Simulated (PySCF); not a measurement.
# CuBr4−: ligand-field states

What do calculations give for the ligand-field states of CuBr4−?

Computed with PySCF 2.14.0 and routines of our own; the level stands in each step. Atoms count from 0.

## Step 1: The system as given

5 atoms, charge -1, states of the metal's open shell are computed; geometry from: model geometry, bond lengths from ionic radii.

## Step 2: Ligand-field states: state-averaged CASSCF in water

What the job is given:

```
{"job": {"kind": "lf", "basis": {"metal": "x2c-TZVPall", "ligand": "x2c-SVPall"}, "nevpt": true, "solvent": "water"}, "charge": -1, "metal": "Cu", "open_shell": "d8"}
Cu     0.000000     0.000000     0.000000
Br     1.316358     1.316358     1.316359
Br    -1.316358    -1.316358     1.316359
Br    -1.316358     1.316358    -1.316359
Br     1.316358    -1.316358    -1.316359
```

With the program's defaults for keys left out, this is: state-averaged CASSCF of the metal d shell, SC-NEVPT2 on the averaged canonical orbitals, state-interaction spin-orbit coupling.

Run with:

```sh
$ OMP_NUM_THREADS=1 python lf_run.py task.json out
```

The driver reads the jobs from task.json and runs them one after another.

Log:

```text
basis functions 176, electrons 170, active (8e, 5o)
stage 1: DIIS on the effective Fock matrix, level shift 0.30
cycle   1  E = -12067.7443530839  dE = -1.207e+04  max|g| = 1.743e+00
cycle   2  E = -12068.8113048150  dE = -1.067e+00  max|g| = 1.332e+00
cycle   3  E = -12068.9709052846  dE = -1.596e-01  max|g| = 2.538e-01
cycle   4  E = -12069.2403081178  dE = -2.694e-01  max|g| = 9.573e-02
cycle   5  E = -12069.2280136481  dE =  1.229e-02  max|g| = 2.038e-01
cycle   6  E = -12069.1407541763  dE =  8.726e-02  max|g| = 3.514e-01
cycle   7  E = -12069.0575084687  dE =  8.325e-02  max|g| = 4.789e-01
cycle   8  E = -12069.0424744721  dE =  1.503e-02  max|g| = 5.131e-01
cycle   9  E = -12068.9974945228  dE =  4.498e-02  max|g| = 5.584e-01
cycle  10  E = -12068.9259541905  dE =  7.154e-02  max|g| = 6.140e-01
cycle  11  E = -12068.8842199382  dE =  4.173e-02  max|g| = 6.444e-01
cycle  12  E = -12068.8015688884  dE =  8.265e-02  max|g| = 7.131e-01
cycle  13  E = -12068.7176577856  dE =  8.391e-02  max|g| = 7.741e-01
cycle  14  E = -12068.6064253462  dE =  1.112e-01  max|g| = 9.002e-01
cycle  15  E = -12068.5624323808  dE =  4.399e-02  max|g| = 9.589e-01
stage 2: quasi-Newton rotations from the point of smallest gradient
cycle  17  E = -12069.2655251105  dE = -2.522e-02  max|g| = 5.020e-02
cycle  18  E = -12069.2738377213  dE = -8.313e-03  max|g| = 6.085e-02
cycle  19  E = -12069.2791284945  dE = -5.291e-03  max|g| = 1.419e-02
cycle  20  E = -12069.2796578484  dE = -5.294e-04  max|g| = 1.041e-02
cycle  21  E = -12069.2799125628  dE = -2.547e-04  max|g| = 4.060e-03
cycle  22  E = -12069.2800433285  dE = -1.308e-04  max|g| = 2.688e-03
cycle  23  E = -12069.2800753035  dE = -3.198e-05  max|g| = 9.227e-04
cycle  24  E = -12069.2800845831  dE = -9.280e-06  max|g| = 4.016e-04
cycle  25  E = -12069.2800853857  dE = -8.026e-07  max|g| = 1.753e-04
cycle  26  E = -12069.2800855915  dE = -2.058e-07  max|g| = 7.580e-05
cycle  27  E = -12069.2800856176  dE = -2.611e-08  max|g| = 3.046e-05
cycle  28  E = -12069.2800856216  dE = -3.985e-09  max|g| = 1.018e-05
cycle  29  E = -12069.2800856219  dE = -3.311e-10  max|g| = 3.751e-06
converged average energy = -12069.2800856219

 mult deg   label        CASSCF/cm-1   NEVPT2/cm-1
   3   3   3T1                 0.0           0.0
   1   2   1E              11746.6        9175.8
   1   3   1T2             12513.9       10890.3
   3   3   3T2              3893.1       14557.7
   1   1   1A1             22737.4       22128.1
   3   3   3T1             17335.9       23390.2
   1   3   1T2             20629.1       25696.0
   1   3   1T1             22351.7       29489.1
   3   1   3A2             11178.9       29567.5
   1   2   1E              29485.2       43390.1
   1   1   1A1             54190.0       50123.9

spin-orbit levels / cm-1
      0.00  x1  3T1 1.00
    229.50  x3  3T1 1.00
    668.19  x2  3T1 0.99
    702.43  x3  3T1 1.00
   9625.92  x2  1E 0.99
  11244.77  x3  1T2 0.97 3T2 0.03
  15046.79  x3  3T2 1.00
  15068.52  x2  3T2 0.99
  15111.46  x1  3T2 1.00
  15162.08  x3  3T2 0.96 1T2 0.03
  22589.37  x1  1A1 0.98
  23698.08  x3  3T1 1.00
  23728.01  x2  3T1 0.99
  24110.21  x3  3T1 1.00
  24308.42  x1  3T1 0.97
  26152.91  x3  1T2 0.98
  29998.03  x3  1T1 1.00
  30196.59  x3  3A2 0.98
  43924.56  x2  1E 1.00
  50692.04  x1  1A1 1.00
```

Run time: 25 s. Hardware: 1 thread of Arm Neoverse V2, shared host; peak memory 0.53 GiB.

Warnings kept with the result: strongly covalent, metal-shell active space is small for this complex.

In short:

```
             quantity     value
spin-orbit constant ζ  517 cm⁻¹
```

Powder susceptibility:

```csv
T (K),χT (cm³ K/mol),μ(eff)
2,0.026,0.45
5,0.064,0.71
10,0.128,1.01
20,0.256,1.43
30,0.384,1.75
50,0.637,2.26
75,0.925,2.72
100,1.146,3.03
150,1.401,3.35
200,1.514,3.48
250,1.563,3.54
300,1.580,3.55
```

## Step 3: Ligand-field states: state-averaged CASSCF (angle to the S4 axis at 45°) in water

What the job is given:

```
{"job": {"kind": "lf", "basis": {"metal": "x2c-TZVPall", "ligand": "x2c-SVPall"}, "nevpt": true, "solvent": "water", "reuse": true}, "charge": -1, "metal": "Cu", "open_shell": "d8"}
Cu     0.000000     0.000000     0.000000
Br     1.140000     1.140000     1.612203
Br    -1.140000    -1.140000     1.612203
Br    -1.140000     1.140000    -1.612203
Br     1.140000    -1.140000    -1.612203
```

Level: state-averaged CASSCF of the metal d shell, SC-NEVPT2 on the averaged canonical orbitals, state-interaction spin-orbit coupling.

Log:

```text
basis functions 176, electrons 170, active (8e, 5o)
start from the orbitals of the previous structure
stage 1: DIIS on the effective Fock matrix, level shift 0.30
cycle   1  E = -12065.2834053845  dE = -1.207e+04  max|g| = 5.133e+00
cycle   2  E = -12068.8106438068  dE = -3.527e+00  max|g| = 7.235e-01
cycle   3  E = -12069.1504932429  dE = -3.398e-01  max|g| = 1.996e-01
cycle   4  E = -12068.9797679038  dE =  1.707e-01  max|g| = 3.205e-01
cycle   5  E = -12069.0457870102  dE = -6.602e-02  max|g| = 1.015e-01
cycle   6  E = -12069.0692931922  dE = -2.351e-02  max|g| = 4.603e-02
cycle   7  E = -12069.1102451962  dE = -4.095e-02  max|g| = 1.439e-01
cycle   8  E = -12069.0791339739  dE =  3.111e-02  max|g| = 3.148e-01
cycle   9  E = -12068.9894840377  dE =  8.965e-02  max|g| = 4.949e-01
cycle  10  E = -12068.9374380187  dE =  5.205e-02  max|g| = 5.728e-01
cycle  11  E = -12068.9141000045  dE =  2.334e-02  max|g| = 6.098e-01
cycle  12  E = -12068.8921474152  dE =  2.195e-02  max|g| = 6.464e-01
cycle  13  E = -12068.8845028048  dE =  7.645e-03  max|g| = 6.603e-01
cycle  14  E = -12068.9026101353  dE = -1.811e-02  max|g| = 6.438e-01
cycle  15  E = -12068.9103741399  dE = -7.764e-03  max|g| = 6.405e-01
stage 2: quasi-Newton rotations from the point of smallest gradient
cycle  17  E = -12069.0961951759  dE = -2.690e-02  max|g| = 1.147e-01
cycle  18  E = -12069.1406258884  dE = -4.443e-02  max|g| = 4.895e-02
cycle  19  E = -12069.1626873781  dE = -2.206e-02  max|g| = 1.310e-01
cycle  21  E = -12069.1672996253  dE = -4.612e-03  max|g| = 3.308e-01
cycle  22  E = -12069.2224441651  dE = -5.514e-02  max|g| = 5.615e-02
cycle  23  E = -12069.2407859483  dE = -1.834e-02  max|g| = 5.709e-02
cycle  24  E = -12069.2478799496  dE = -7.094e-03  max|g| = 1.101e-01
cycle  27  E = -12069.2549806843  dE = -7.101e-03  max|g| = 1.797e-02
cycle  28  E = -12069.2564825864  dE = -1.502e-03  max|g| = 6.533e-03
cycle  29  E = -12069.2568670135  dE = -3.844e-04  max|g| = 3.175e-03
cycle  30  E = -12069.2569212474  dE = -5.423e-05  max|g| = 1.309e-03
cycle  31  E = -12069.2569262571  dE = -5.010e-06  max|g| = 3.733e-04
cycle  32  E = -12069.2569271871  dE = -9.300e-07  max|g| = 1.794e-04
cycle  33  E = -12069.2569273433  dE = -1.562e-07  max|g| = 8.747e-05
cycle  34  E = -12069.2569273732  dE = -2.987e-08  max|g| = 2.268e-05
cycle  35  E = -12069.2569273808  dE = -7.611e-09  max|g| = 1.829e-05
cycle  36  E = -12069.2569273841  dE = -3.338e-09  max|g| = 1.664e-05
cycle  37  E = -12069.2569273851  dE = -9.568e-10  max|g| = 5.766e-06
converged average energy = -12069.2569273851

 mult deg   label        CASSCF/cm-1   NEVPT2/cm-1
   3   1   3A2                 0.0           0.0
   1   1   1B1              9879.6        8026.9
   1   1   1B2             12180.1        9083.5
   3   2   3E               2436.4       13852.9
   1   1   1A1             15386.1       16557.2
   3   2   3E               3961.0       19966.0
   1   2   1E              14526.8       24307.6
   3   2   3E              16835.8       29779.1
   1   2   1E              21068.7       32763.3
   1   2   1E              20735.3       33517.5
   3   1   3B2             10015.2       33918.1
   3   1   3B1             13637.6       40789.6
   3   1   3A2             24276.2       41563.0
   1   1   1A1             27281.2       42171.7
   1   1   1B2             27145.8       46331.2
   1   1   1A2             30667.9       48463.9
   1   1   1A1             32742.2       54019.9
   1   1   1B1             31820.6       54476.6
   1   1   1A1             57148.7       61503.5

spin-orbit levels / cm-1
      0.00  x1  3A2 1.00
     11.47  x2  3A2 1.00
   8003.73  x1  1B1 0.99
   9067.18  x1  1B2 1.00
  13716.73  x1  3E 0.98
  13736.17  x1  3E 0.99
  13861.56  x2  3E 1.00
  13919.58  x1  3E 0.99
  13938.76  x1  3E 0.98
  16575.31  x1  1A1 0.99
  19815.84  x1  3E 0.99
  19832.13  x1  3E 0.99
  19942.82  x2  3E 0.99
  20289.40  x1  3E 0.99
  20304.24  x1  3E 0.99
  24332.61  x2  1E 0.98
  29535.63  x1  3E 0.99
  29537.68  x1  3E 1.00
  29838.72  x2  3E 0.99
  30115.39  x1  3E 1.00
  30121.67  x1  3E 1.00
  32766.47  x2  1E 0.94 3B2 0.04
  33471.50  x2  1E 0.83 3B2 0.14
  33970.49  x1  3B2 0.99
  34065.79  x2  3B2 0.80 1E 0.16 1E 0.03
  40776.97  x1  3B1 0.98
  40948.12  x2  3B1 0.99
  41172.04  x1  3A2 0.72 1A1 0.28
  41612.95  x2  3A2 1.00
  42615.20  x1  1A1 0.72 3A2 0.27
```

Run time: 27 s. Hardware: 1 thread of Arm Neoverse V2, shared host; peak memory 0.53 GiB.

Warnings kept with the result: strongly covalent, metal-shell active space is small for this complex.

In short:

```
             quantity     value
spin-orbit constant ζ  516 cm⁻¹
```

Powder susceptibility:

```csv
T (K),χT (cm³ K/mol),μ(eff)
2,0.268,1.46
20,1.036,2.88
100,1.075,2.93
300,1.085,2.95
```

## Step 4: Ligand-field states: state-averaged CASSCF (angle to the S4 axis at 50°) in water

What the job is given:

```
{"job": {"kind": "lf", "basis": {"metal": "x2c-TZVPall", "ligand": "x2c-SVPall"}, "nevpt": true, "solvent": "water", "reuse": true}, "charge": -1, "metal": "Cu", "open_shell": "d8"}
Cu     0.000000     0.000000     0.000000
Br     1.235020     1.235020     1.465556
Br    -1.235020    -1.235020     1.465556
Br    -1.235020     1.235020    -1.465556
Br     1.235020    -1.235020    -1.465556
```

Level: state-averaged CASSCF of the metal d shell, SC-NEVPT2 on the averaged canonical orbitals, state-interaction spin-orbit coupling.

Log:

```text
basis functions 176, electrons 170, active (8e, 5o)
start from the orbitals of the previous structure
stage 1: DIIS on the effective Fock matrix, level shift 0.30
cycle   1  E = -12067.6438203707  dE = -1.207e+04  max|g| = 2.523e+00
cycle   2  E = -12069.0885733825  dE = -1.445e+00  max|g| = 5.899e-01
cycle   3  E = -12069.2112678807  dE = -1.227e-01  max|g| = 2.592e-01
cycle   4  E = -12069.0191161509  dE =  1.922e-01  max|g| = 3.067e-01
cycle   5  E = -12068.9846887041  dE =  3.443e-02  max|g| = 3.323e-01
cycle   6  E = -12068.9865533520  dE = -1.865e-03  max|g| = 3.374e-01
cycle   7  E = -12069.0284167379  dE = -4.186e-02  max|g| = 2.871e-01
cycle   8  E = -12068.9934842637  dE =  3.493e-02  max|g| = 4.010e-01
cycle   9  E = -12068.9550979613  dE =  3.839e-02  max|g| = 4.559e-01
cycle  10  E = -12068.9889844023  dE = -3.389e-02  max|g| = 3.636e-01
...
cycle  34  E = -12069.2738087625  dE = -3.413e-03  max|g| = 3.250e-02
cycle  35  E = -12069.2748718744  dE = -1.063e-03  max|g| = 7.600e-03
cycle  36  E = -12069.2752269389  dE = -3.551e-04  max|g| = 6.977e-03
cycle  37  E = -12069.2753079811  dE = -8.104e-05  max|g| = 2.894e-03
cycle  38  E = -12069.2753329463  dE = -2.497e-05  max|g| = 1.878e-03
cycle  39  E = -12069.2753381911  dE = -5.245e-06  max|g| = 7.377e-04
cycle  40  E = -12069.2753388231  dE = -6.320e-07  max|g| = 1.953e-04
cycle  41  E = -12069.2753388944  dE = -7.136e-08  max|g| = 7.929e-05
cycle  42  E = -12069.2753389039  dE = -9.470e-09  max|g| = 2.927e-05
cycle  43  E = -12069.2753389050  dE = -1.108e-09  max|g| = 1.192e-05
cycle  44  E = -12069.2753389052  dE = -1.655e-10  max|g| = 6.428e-06
converged average energy = -12069.2753389052

 mult deg   label        CASSCF/cm-1   NEVPT2/cm-1
   3   1   3A2                 0.0           0.0
   3   2   3E               1493.4        6101.0
   1   1   1B1             10881.5        8670.8
   1   1   1B2             12403.1        9993.2
   1   1   1A1             14197.1       15051.5
   3   2   3E               4014.6       16837.8
   1   2   1E              13886.0       17283.3
   3   1   3B2              6924.2       22904.4
   3   2   3E              17258.4       25842.3
   1   2   1E              20903.2       27758.0
   1   1   1A1             24413.0       28833.0
   3   1   3A2             20790.1       31499.3
   1   2   1E              21851.5       31560.0
   3   1   3B1             12357.1       34087.6
   1   1   1B2             23632.8       34752.2
   1   1   1A2             26532.9       38007.5
   1   1   1A1             30914.4       47811.7
   1   1   1B1             30566.8       47858.1
   1   1   1A1             55468.0       54644.1

spin-orbit levels / cm-1
      0.00  x1  3A2 0.99
     19.52  x2  3A2 1.00
   5901.09  x1  3E 1.00
   5910.39  x1  3E 0.99
   6135.07  x2  3E 1.00
   6247.86  x1  3E 0.97
   6334.92  x1  3E 1.00
   8756.13  x1  1B1 0.97
   9964.02  x1  1B2 0.99
  15035.61  x1  1A1 0.98
  16566.50  x2  3E 0.69 1E 0.30
  16841.77  x1  3E 1.00
  16876.10  x1  3E 0.98
  16995.95  x1  3E 1.00
  17027.54  x1  3E 0.98
  17592.81  x2  1E 0.69 3E 0.30
  22945.76  x2  3B2 0.98
  22960.06  x1  3B2 0.99
  25665.06  x1  3E 1.00
  25700.37  x1  3E 0.99
  25924.85  x2  3E 0.99
  26148.23  x1  3E 0.99
  26160.65  x1  3E 1.00
  27822.82  x2  1E 0.99
  28835.37  x1  1A1 0.98
  31534.64  x2  3A2 0.69 1E 0.31
  31621.14  x1  3A2 0.97
  31667.71  x2  1E 0.69 3A2 0.30
  33808.97  x1  3B1 0.73 1B2 0.27
  34250.37  x2  3B1 0.99
```

Wall time 31 s (1 thread of Arm Neoverse V2, shared host); peak memory 0.53 GiB.

Warnings kept with the result: strongly covalent, metal-shell active space is small for this complex.

In short:

| quantity | value |
| --- | --- |
| spin-orbit constant ζ | 517 cm⁻¹ |

Powder susceptibility:

```
T (K)  χT (cm³ K/mol)  μ(eff)
    2           0.165    1.15
   20           1.000    2.83
  100           1.113    2.98
  300           1.130    3.01
```

[end of part 1 of 3]
